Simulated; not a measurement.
# A Cs vacancy in perovskite CsCaF3, 39 atoms, charge −1, part 3 of 3

PAW. The steps go on from the part before.

### 4 r²SCAN single point

Input file in.yaml:

```yaml
crystal:
  lattice:
    - [8.988828, 0.000000, 0.000000]
    - [0.000000, 8.988828, 0.000000]
    - [0.000000, 0.000000, 8.988828]
  atoms:
    - { symbol: Cs, position: [0.999504, 0.000494, 0.000724] }
    - { symbol: Cs, position: [0.999220, 0.000640, 0.500636] }
    - { symbol: Cs, position: [0.999356, 0.500644, 0.000845] }
    - { symbol: Cs, position: [0.998936, 0.500281, 0.500485] }
    - { symbol: Cs, position: [0.499103, 0.000465, 0.000438] }
    - { symbol: Cs, position: [0.499561, 0.000486, 0.500866] }
    - { symbol: Cs, position: [0.499350, 0.500642, 0.000448] }
    - { symbol: Ca, position: [0.251342, 0.252385, 0.252722] }
    - { symbol: Ca, position: [0.251175, 0.252566, 0.748683] }
    - { symbol: Ca, position: [0.251408, 0.748377, 0.252772] }
    - { symbol: Ca, position: [0.251129, 0.748535, 0.748720] }
    - { symbol: Ca, position: [0.747389, 0.252575, 0.252524] }
    - { symbol: Ca, position: [0.747278, 0.252699, 0.748629] }
    - { symbol: Ca, position: [0.747508, 0.748606, 0.252537] }
    - { symbol: Ca, position: [0.747423, 0.748633, 0.748604] }
    - { symbol: F, position: [0.247811, 0.249046, 0.000749] }
    - { symbol: F, position: [0.240044, 0.241136, 0.500729] }
    - { symbol: F, position: [0.248689, 0.751841, 0.000746] }
    - { symbol: F, position: [0.239646, 0.759607, 0.500748] }
    - { symbol: F, position: [0.750815, 0.249741, 0.000583] }
    - { symbol: F, position: [0.758850, 0.241336, 0.500572] }
    - { symbol: F, position: [0.750054, 0.751678, 0.000587] }
    - { symbol: F, position: [0.759226, 0.760198, 0.500566] }
    - { symbol: F, position: [0.999353, 0.248876, 0.249768] }
    - { symbol: F, position: [0.999203, 0.249506, 0.751599] }
    - { symbol: F, position: [0.999485, 0.752123, 0.249043] }
    - { symbol: F, position: [0.999280, 0.751956, 0.752329] }
    - { symbol: F, position: [0.499352, 0.241579, 0.241222] }
    - { symbol: F, position: [0.499236, 0.241487, 0.760231] }
    - { symbol: F, position: [0.499436, 0.759539, 0.241525] }
    - { symbol: F, position: [0.499270, 0.759861, 0.759704] }
    - { symbol: F, position: [0.248641, 0.000405, 0.249839] }
    - { symbol: F, position: [0.248256, 0.000554, 0.751617] }
    - { symbol: F, position: [0.239431, 0.500384, 0.241411] }
    - { symbol: F, position: [0.239643, 0.500537, 0.760171] }
    - { symbol: F, position: [0.750045, 0.000600, 0.249366] }
    - { symbol: F, position: [0.750196, 0.000663, 0.751889] }
    - { symbol: F, position: [0.759154, 0.500657, 0.241335] }
    - { symbol: F, position: [0.758791, 0.500669, 0.759925] }
  symmetry: { detect: false }
kpoints:
  mp_grid: { grid: [1, 1, 1], shift: [0.25, 0.25, 0.25] }
hamiltonian:
  xc: r2scan
total_charge: -1
scf:
  occupations: { method: fermi_dirac, width: 0.01 }
output:
  forces: true
  eigenvalues: true
  populations: true
  charged_corrections: { epsilon: 8 }
  eigenstates: { kpoints: [[0.25, 0.25, 0.25]], e_range: [-6.0, 6.0], localisation: true }
```

Started as:

```bash
$ dft run in.yaml --threads 2 --pin off --max-ram 20900MiB --runs-dir r --events-out ev --progress --plain
```

Log:

```text
Pseudopotentials: kind: paw
Functional definition: r2SCAN
  parameter k0 = 0.174
  parameter k1 = 0.065
  parameter a1 = 4.9479
  exchange = r2scan_x(k0 = k0, k1 = k1, a1 = a1)
  correlation = r2scan_c
Crystal: 39 atoms, lattice volume = 726.289 Å³
Basis set: ecut = 500 eV, 18349 PW (Γ), exchange–correlation on 288×288×288 points (64 copies of the dense FFT grid, shifted against one another)
Bands: 195, of which v1, the nominal top of the filled ones, is band 156 counted from 1 (155 counted from 0)
Symmetry: 1 space group operations
k-points: 1
Non-local potential: Cs, projectors of the file, l = 0: 3, l = 1: 2, l = 2: 2, l = 3: 2
Non-local potential: Ca, projectors of the file, l = 0: 3, l = 1: 2, l = 2: 2
Non-local potential: F, projectors of the file, l = 0: 2, l = 1: 2, l = 2: 1
PAW form: soft (Blöchl's): semilocal exchange-correlation on the pseudo side does not see the compensation charge
PAW frozen core: Cs, regenerated for the run's functional (the file was generated under x = pbe(κ = 0.804, μ = 0.2195149727645171), c = pbe(β = 0.06672455060314922))
PAW frozen core: Ca, regenerated for the run's functional (the file was generated under x = pbe(κ = 0.804, μ = 0.2195149727645171), c = pbe(β = 0.06672455060314922))
PAW frozen core: F, regenerated for the run's functional (the file was generated under x = pbe(κ = 0.804, μ = 0.2195149727645171), c = pbe(β = 0.06672455060314922))
PAW one-centre angular grid: Cs, 302 points (default); XC on 160 Gauss nodes
PAW one-centre angular grid: Ca, 302 points (default); XC on 160 Gauss nodes
PAW one-centre angular grid: F, 302 points (default); XC on 160 Gauss nodes
Initial density: superposition of atomic densities (neutral atoms scaled as one to the charged cell's electrons: chi_scale 0, normalization atom), corrected by the library's trained network
Initial wavefunctions: pseudopotential atomic-orbital guess
Functional: x = r2scan, c = r2scan; τ floored in thin density (d = 2e-4 eV/Å³)
SCF iter   1: F=—  HF=-73879.185984 eV  |F-HF|=—  |Δ(HF+E_count)|=         —  Δρ=6.78e-3  dr2=3.25e-1  dr2_τ=6.69e-1  ethr=1.77e-3  ⟨swp⟩=10.0  Hψ=1026  notcnv=0  defer=1
preconditioner: auto → Resta (q_TF=auto, 2.370 Å⁻¹)  ε∞=2.7  [insulator: Δε(μ)=8.715 eV  Ē_g=17.985 eV  σ=0.010 eV  W_gap=1.00  n_scr=170 (ndim 8)  ℏωp=23.7 eV  f_vac=0.081  D(μ)=0.00/eV (n_scr^D=0)  ε∞_Penn≈2.7]
SCF iter   2: F=—  HF=-73880.163654 eV  |F-HF|=—  |Δ(HF+E_count)|=   9.78e-1  Δρ=3.48e-3  dr2=8.27e-2  dr2_τ=4.59e-3  ethr=1.04e-4  ⟨swp⟩=3.0  Hψ=389  notcnv=0  defer=35
SCF iter   3: F=—  HF=-73880.124058 eV  |F-HF|=—  |Δ(HF+E_count)|=   3.96e-2  Δρ=5.78e-4  dr2=1.67e-3  dr2_τ=4.31e-4  ethr=2.65e-5  ⟨swp⟩=4.0  Hψ=326  notcnv=0  defer=35
SCF iter   4: F=—  HF=-73880.125331 eV  |F-HF|=—  |Δ(HF+E_count)|=   1.27e-3  Δρ=4.24e-4  dr2=7.83e-4  dr2_τ=8.53e-5  ethr=5.35e-7  ⟨swp⟩=3.0  Hψ=314  notcnv=0  defer=35
SCF iter   5: F=—  HF=-73880.125205 eV  |F-HF|=—  |Δ(HF+E_count)|=   1.27e-4  Δρ=7.70e-5  dr2=5.54e-5  dr2_τ=3.90e-6  ethr=2.51e-7  ⟨swp⟩=2.0  Hψ=310  notcnv=0  defer=35
SCF iter   6: F=—  HF=-73880.125978 eV  |F-HF|=—  |Δ(HF+E_count)|=   7.73e-4  Δρ=1.85e-5  dr2=4.61e-6  dr2_τ=2.17e-7  ethr=1.77e-8  ⟨swp⟩=2.0  Hψ=314  notcnv=0  defer=35
SCF iter   7: F=—  HF=-73880.125987 eV  |F-HF|=—  |Δ(HF+E_count)|=   9.14e-6  Δρ=4.37e-6  dr2=3.82e-7  dr2_τ=1.33e-8  ethr=1.48e-9  ⟨swp⟩=2.0  Hψ=285  notcnv=0  defer=35
SCF iter   8: F=-73880.125989 eV  HF=-73880.125989 eV  |F-HF|=9.44e-8  |Δ(HF+E_count)|=   1.55e-6  Δρ=2.64e-6  dr2=3.97e-8  dr2_τ=3.67e-9  ethr=3.21e-11  ⟨swp⟩=13.0  Hψ=1182  notcnv=0
SCF 1 converged in 8 iterations: F = -73880.125989 eV  dr2 = 3.97e-8
NSCF: frozen V_eff on 1 k-points
SCF converged after 8 iterations
Free energy (F): -73880.125989 eV
Harris-Foulkes:  -73880.125989 eV  (|F-HF|=9.44e-8)
Internal energy: -73880.125989 eV  (E = F + TS)
E sigma→0 (E₀):  -73880.125989 eV
Fermi energy:    5.848307 eV
--- Per-component energies (eV) ---
  E_band       = -2381.397381
  E_kinetic    = 8260.500242
  E_local      = -24028.534168  (includes V_loc(G=0)·N_el)
  E_nonlocal   = 2456.407297
  E_hartree    = 9116.681249
  E_xc         = -4171.686670
  E_vxc        = -5361.104809  (∫ρ·V_xc dr)
  E_paw        = -47435.465260  (= ΣΔE_a)
  E_vpaw       = -2292.579403  (= ΣTr[D̂ρ^β])
  E_aug_tail   = 0.024542  (compensation charges beyond the density's cutoff)
  E_vtau       = 350.521977  (kinetic-family band-sum trace: ∫τ·v_τ [+ j·A + Jᵃ·Aᵃ] dr)
  E_ewald      = -18075.883656
  E_core_change = -2.169564  (= ΣΔE_core)
  E_smearing   = -0.000000  (= −TS)
  E_closure    = -0.000000  (closes the sum)
  E_deformation_potential = -13.752956  (in the stress; not in F)
  Σ components = -73880.125989   (vs F -73880.125989, Δ=0.00e0)
--- Forces (eV/Å), atoms counted from 1 ---
  atom   1  Cs    -0.00375756     0.00246735    -0.00071916
  atom   2  Cs     0.00541485    -0.00079402     0.00002422
  atom   3  Cs    -0.00043689    -0.00249592    -0.00506283
  atom   4  Cs     0.00772297     0.00454061     0.00354302
  atom   5  Cs     0.00431265     0.00092212     0.00697819
  atom   6  Cs    -0.00536336     0.00059892    -0.00501717
  atom   7  Cs    -0.00102636    -0.00075759     0.00391822
  atom   8  Ca     0.00003966    -0.00171462     0.00006224
  atom   9  Ca    -0.00191576    -0.00388855     0.00291975
  atom  10  Ca     0.00153600     0.00655100    -0.00104657
  atom  11  Ca     0.00761534     0.00293277    -0.00038920
  atom  12  Ca    -0.00246288    -0.00406918    -0.00227686
  atom  13  Ca     0.00353042    -0.00594557     0.00388806
  atom  14  Ca    -0.00485848     0.00810949    -0.00142619
  atom  15  Ca    -0.00692645     0.00456524     0.00368315
  atom  16  F      0.00426439     0.00464857    -0.00378756
  atom  17  F      0.01021409     0.01119828    -0.00099867
  atom  18  F     -0.00272312    -0.00417892    -0.00135902
  atom  19  F      0.01071267    -0.00967590    -0.00065852
  atom  20  F     -0.00470406    -0.00100366     0.00064653
  atom  21  F     -0.01555195     0.01008589     0.00190802
  atom  22  F      0.00261338    -0.00174896    -0.00079630
  atom  23  F     -0.01349064    -0.01403233     0.00225921
  atom  24  F     -0.00073826     0.00464129    -0.00134863
  atom  25  F      0.00247058    -0.00079585     0.00026639
  atom  26  F     -0.00411206    -0.00398810     0.00353296
  atom  27  F     -0.00045783    -0.00271182    -0.00423937
  atom  28  F      0.00150995     0.00869027     0.00811924
  atom  29  F      0.00070284     0.01045652    -0.01213150
  atom  30  F      0.00072052    -0.01043347     0.01079208
  atom  31  F      0.00200141    -0.01118425    -0.01045521
  atom  32  F     -0.00080179    -0.00028746    -0.00044192
  atom  33  F     -0.00025284    -0.00023283     0.00066393
  atom  34  F      0.01409178     0.00121858     0.00831794
  atom  35  F      0.01298044     0.00085530    -0.01030135
  atom  36  F      0.00237282     0.00019003     0.00147817
  atom  37  F      0.00101678     0.00026716    -0.00274212
  atom  38  F     -0.01308658    -0.00499438     0.01154545
  atom  39  F     -0.01155207     0.00057492    -0.01092765
  max |Σ_I F_I| component: 1.62e-3 eV/Å
--- Charged-cell corrections in eV (Makov–Payne, q = -1.000 e, ε = 8.000) ---
  F (periodic)     = -73880.125989  (uncorrected; the corrections below are reported, never added to it)
  E_corr1          = +0.284075  (monopole, q²α_M/2εL)
  F Makov-Payne    = -73879.841913  (F + E_corr1; no measured alignment; for a localised charge, not one spread in a band: unchecked)
--- Band table (eV) ---
  k-point 0: bands = ["-35.2235", "-35.2202", "-35.2201", "-35.2194", "-35.2168", "-35.2163", "-35.2155", "-35.2123", "-18.9631", "-18.9621", "-18.9500", "-18.9497", "-18.9394", "-18.9306", "-18.9113", "-18.9103", "-18.9085", "-18.8940", "-18.8935", "-18.8837", "-18.7580", "-18.6953", "-18.6948", "-18.6830", "-18.6533", "-18.6531", "-18.6376", "-18.6187", "-18.6146", "-18.6142", "-18.6094", "-18.6088", "-16.1390", "-16.1372", "-16.1246", "-16.0061", "-15.8857", "-15.8849", "-15.8713", "-15.3880", "-15.3858", "-15.3855", "-15.3792", "-15.3791", "-15.3732", "-15.3723", "-15.3656", "-15.3653", "-15.3590", "-15.3588", "-15.3571", "-14.9689", "-14.9514", "-14.9511", "-14.9485", "-14.9316", "-14.9314", "-14.9281", "-14.9152", "-14.9146", "-14.9136", "-14.9116", "-14.9112", "-3.0025", "-3.0020", "-2.9106", "-2.8882", "-2.8713", "-2.8708", "-2.8128", "-2.8117", "-2.7747", "-2.7263", "-2.7258", "-2.6757", "-2.6059", "-2.6058", "-2.5875", "-2.5037", "-2.4942", "-2.4931", "-2.4811", "-2.4808", "-2.4101", "0.1067", "0.2034", "0.2039", "0.2041", "0.3429", "0.3473", "0.3479", "0.4946", "0.4982", "0.4985", "0.5068", "0.5076", "0.5369", "0.5377", "0.5848", "0.7348", "0.7351", "0.7475", "0.8062", "0.8396", "0.8604", "0.8625", "0.8628", "0.8884", "0.8888", "0.9094", "0.9215", "0.9221", "0.9599", "0.9603", "1.0094", "1.0127", "1.0132", "1.0461", "1.0472", "1.0990", "1.0993", "1.1252", "1.1259", "1.1310", "1.1321", "1.1334", "1.2055", "1.2061", "1.2206", "1.2210", "1.2764", "1.2806", "1.2927", "1.3168", "1.3506", "1.3510", "1.3615", "1.3618", "1.3995", "1.4007", "1.4114", "1.4119", "1.4551", "1.4560", "1.4564", "1.4860", "1.4866", "1.4874", "1.5629", "1.5641", "1.5760", "1.5766", "1.5941", "1.6145", "1.6160", "1.6165", "10.0694", "10.9530", "11.1227", "11.1236", "11.2577", "11.2595", "11.3498", "11.3512", "11.4017", "11.4408", "11.4425", "11.5031", "11.5080", "11.5568", "11.5609", "11.5627", "11.6527", "11.6539", "11.6893", "11.6940", "11.7639", "11.7655", "11.7989", "11.7999", "11.8015", "11.8385", "11.8389", "11.8653", "11.9215", "11.9439", "11.9451", "12.0632", "12.0655", "12.1470", "12.1683", "12.1686", "12.3300", "12.5004", "12.5017"]
--- Löwdin populations: 39 sites ---
  site symbol       q [e]
     0     Cs      8.1084
     1     Cs      8.1093
     2     Cs      8.1093
     3     Cs      8.0937
     4     Cs      8.1093
     5     Cs      8.0938
     6     Cs      8.0937
     7     Ca      8.2391
     8     Ca      8.2374
     9     Ca      8.2374
    10     Ca      8.2374
    11     Ca      8.2374
    12     Ca      8.2374
    13     Ca      8.2374
    14     Ca      8.2391
    15      F      7.7952
    16      F      7.7973
    17      F      7.7953
    18      F      7.7963
    19      F      7.7953
    20      F      7.7964
    21      F      7.7952
    22      F      7.7973
    23      F      7.7952
    24      F      7.7953
    25      F      7.7953
    26      F      7.7952
    27      F      7.7973
    28      F      7.7964
    29      F      7.7964
    30      F      7.7973
    31      F      7.7952
    32      F      7.7953
    33      F      7.7973
    34      F      7.7964
    35      F      7.7953
    36      F      7.7952
    37      F      7.7964
    38      F      7.7973
  spilling = 0.007292 (of n_electrons = 312.000000)
```

Wall time 51 s (2 threads of AMD EPYC 7R13, shared host); peak memory 2.5 GiB.

At the single k point (¼, ¼, ¼) the filled levels end at 1.617 eV and the empty ones begin at 10.069 eV, a spacing of 8.45 eV.

The states next to the gap (eigenstates.tsv), from the top filled level:

```
level (eV)  spin  filling  atoms sharing it  main element  its share  largest atom
     -0.05  both     2.00              15.6             F       0.96             –
     -0.04  both     2.00              15.7             F       0.97             –
     -0.04  both     2.00              15.6             F       0.97             –
     -0.02  both     2.00              21.9             F       0.99             –
      0.00  both     2.00              24.0             F       0.97             –
      0.00  both     2.00              22.6             F       0.97             –
      0.00  both     2.00              22.7             F       0.97             –
      8.45  both     0.00              22.6             F       0.80             –
```

The largest force by r²SCAN is only 0.02 eV/Å (on F23), so the positions lie close to this level's own in this cell.

### 5 Summary of results

This closing draws on all 3 parts.

```
             level                  time  top filled to lowest empty (eV)
PBEsol, relaxation            14 s (GPU)                             7.64
             HSE06            27 s (GPU)                             9.69
            r²SCAN  51 s (2 CPU threads)                             8.45
```

| quantity | value |
| --- | --- |
| relaxation | 4 recorded steps, 0.48 eV gained |
| largest shift | 0.15 Å (F17) |

**In words.** Relaxation gains 0.48 eV, with shifts up to 0.15 Å (F17). At the same k points, PBEsol gives a spacing 2.04 eV smaller and r²SCAN gives a spacing 1.23 eV smaller than the 9.69 eV of HSE06. In a defect cell this spacing can involve defect levels, so it need not be the gap.
